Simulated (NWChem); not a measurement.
System meant: 1,3-cyclohexadiene (C6H8); SMILES C1CC=CC=C1

The following NWChem deck was run.

```
start job
memory heap 200 mb stack 900 mb global 1100 mb
geometry units angstroms noautoz
  C     -0.068952    -1.419502    -0.108286
  C     -0.111053    -0.722901    -1.257063
  C      0.111053     0.722901    -1.257063
  C      0.068952     1.419502    -0.108286
  C     -0.242615     0.724204     1.187310
  C      0.242615    -0.724204     1.187310
  H     -0.198226    -2.506110    -0.111182
  H     -0.289545    -1.230330    -2.209293
  H      0.289545     1.230330    -2.209293
  H      0.198226     2.506110    -0.111182
  H     -1.341533     0.749542     1.337213
  H      0.186641     1.270768     2.041351
  H     -0.186641    -1.270768     2.041351
  H      1.341533    -0.749542     1.337213
end
basis spherical
  C library def2-svp
  H library def2-svp
end
dft
  odft
  mult 2
  xc b3lyp
  iterations 150
  mulliken
end
task dft energy
```

End of the output:

```
 ==============================================================================
                                 internuclear angles
 ------------------------------------------------------------------------------
        center 1       |       center 2       |       center 3       |  degrees
 ------------------------------------------------------------------------------
    2 C                |   1 C                |   6 C                |   120.23
    2 C                |   1 C                |   7 H                |   120.57
    6 C                |   1 C                |   7 H                |   119.09
    1 C                |   2 C                |   3 C                |   120.50
    1 C                |   2 C                |   8 H                |   120.58
    3 C                |   2 C                |   8 H                |   118.91
    2 C                |   3 C                |   4 C                |   120.50
    2 C                |   3 C                |   9 H                |   118.91
    4 C                |   3 C                |   9 H                |   120.58
    3 C                |   4 C                |   5 C                |   120.23
    3 C                |   4 C                |  10 H                |   120.57
    5 C                |   4 C                |  10 H                |   119.09
    4 C                |   5 C                |   6 C                |   111.89
    4 C                |   5 C                |  11 H                |   108.13
    4 C                |   5 C                |  12 H                |   110.99
    6 C                |   5 C                |  11 H                |   109.65
    6 C                |   5 C                |  12 H                |   110.29
   11 H                |   5 C                |  12 H                |   105.67
    1 C                |   6 C                |   5 C                |   111.89
    1 C                |   6 C                |  13 H                |   110.99
    1 C                |   6 C                |  14 H                |   108.13
    5 C                |   6 C                |  13 H                |   110.29
    5 C                |   6 C                |  14 H                |   109.65
   13 H                |   6 C                |  14 H                |   105.67
 ------------------------------------------------------------------------------
                            number of included internuclear angles:         24
 ==============================================================================

 Summary of "ao basis" -> "" (spherical)
 ------------------------------------------------------------------------------
       Tag                 Description            Shells   Functions and Types
 ---------------- ------------------------------  ------  ---------------------
 C                          def2-svp                 6       14   3s2p1d
 H                          def2-svp                 3        5   2s1p

                                 NWChem DFT Module
                                 -----------------

 Summary of "ao basis" -> "ao basis" (spherical)
 ------------------------------------------------------------------------------
       Tag                 Description            Shells   Functions and Types
 ---------------- ------------------------------  ------  ---------------------
 C                          def2-svp                 6       14   3s2p1d
 H                          def2-svp                 3        5   2s1p

      Symmetry analysis of basis
      --------------------------

        a          62
        b          62

  number of electrons :                   44
  multiplicity        :                    2
 ------------------------------------------------------------------------
  no. of electrons and multiplicity not compatible                  44
 ------------------------------------------------------------------------
 ------------------------------------------------------------------------
  current input line :
    30: task dft energy
 ------------------------------------------------------------------------
 ------------------------------------------------------------------------
 There is an error in the input file
 ------------------------------------------------------------------------
 For more information see the NWChem manual at https://nwchemgit.github.io

0: no. of electrons and multiplicity not compatible:Received an Error in Communication
```

### Question
What is wrong, and how is it mended?

### Answer
The input was rejected before any calculation. Cause: the multiplicity doesn't fit the number of electrons (an even count wants an odd multiplicity, and the reverse). This input runs:
```
start job
memory heap 200 mb stack 900 mb global 1100 mb
geometry units angstroms noautoz
  C     -0.068952    -1.419502    -0.108286
  C     -0.111053    -0.722901    -1.257063
  C      0.111053     0.722901    -1.257063
  C      0.068952     1.419502    -0.108286
  C     -0.242615     0.724204     1.187310
  C      0.242615    -0.724204     1.187310
  H     -0.198226    -2.506110    -0.111182
  H     -0.289545    -1.230330    -2.209293
  H      0.289545     1.230330    -2.209293
  H      0.198226     2.506110    -0.111182
  H     -1.341533     0.749542     1.337213
  H      0.186641     1.270768     2.041351
  H     -0.186641    -1.270768     2.041351
  H      1.341533    -0.749542     1.337213
end
basis spherical
  C library def2-svp
  H library def2-svp
end
dft
  xc b3lyp
  iterations 150
  mulliken
end
task dft energy
```
It converges to -233.25334 Ha (B3LYP/def2-SVP).
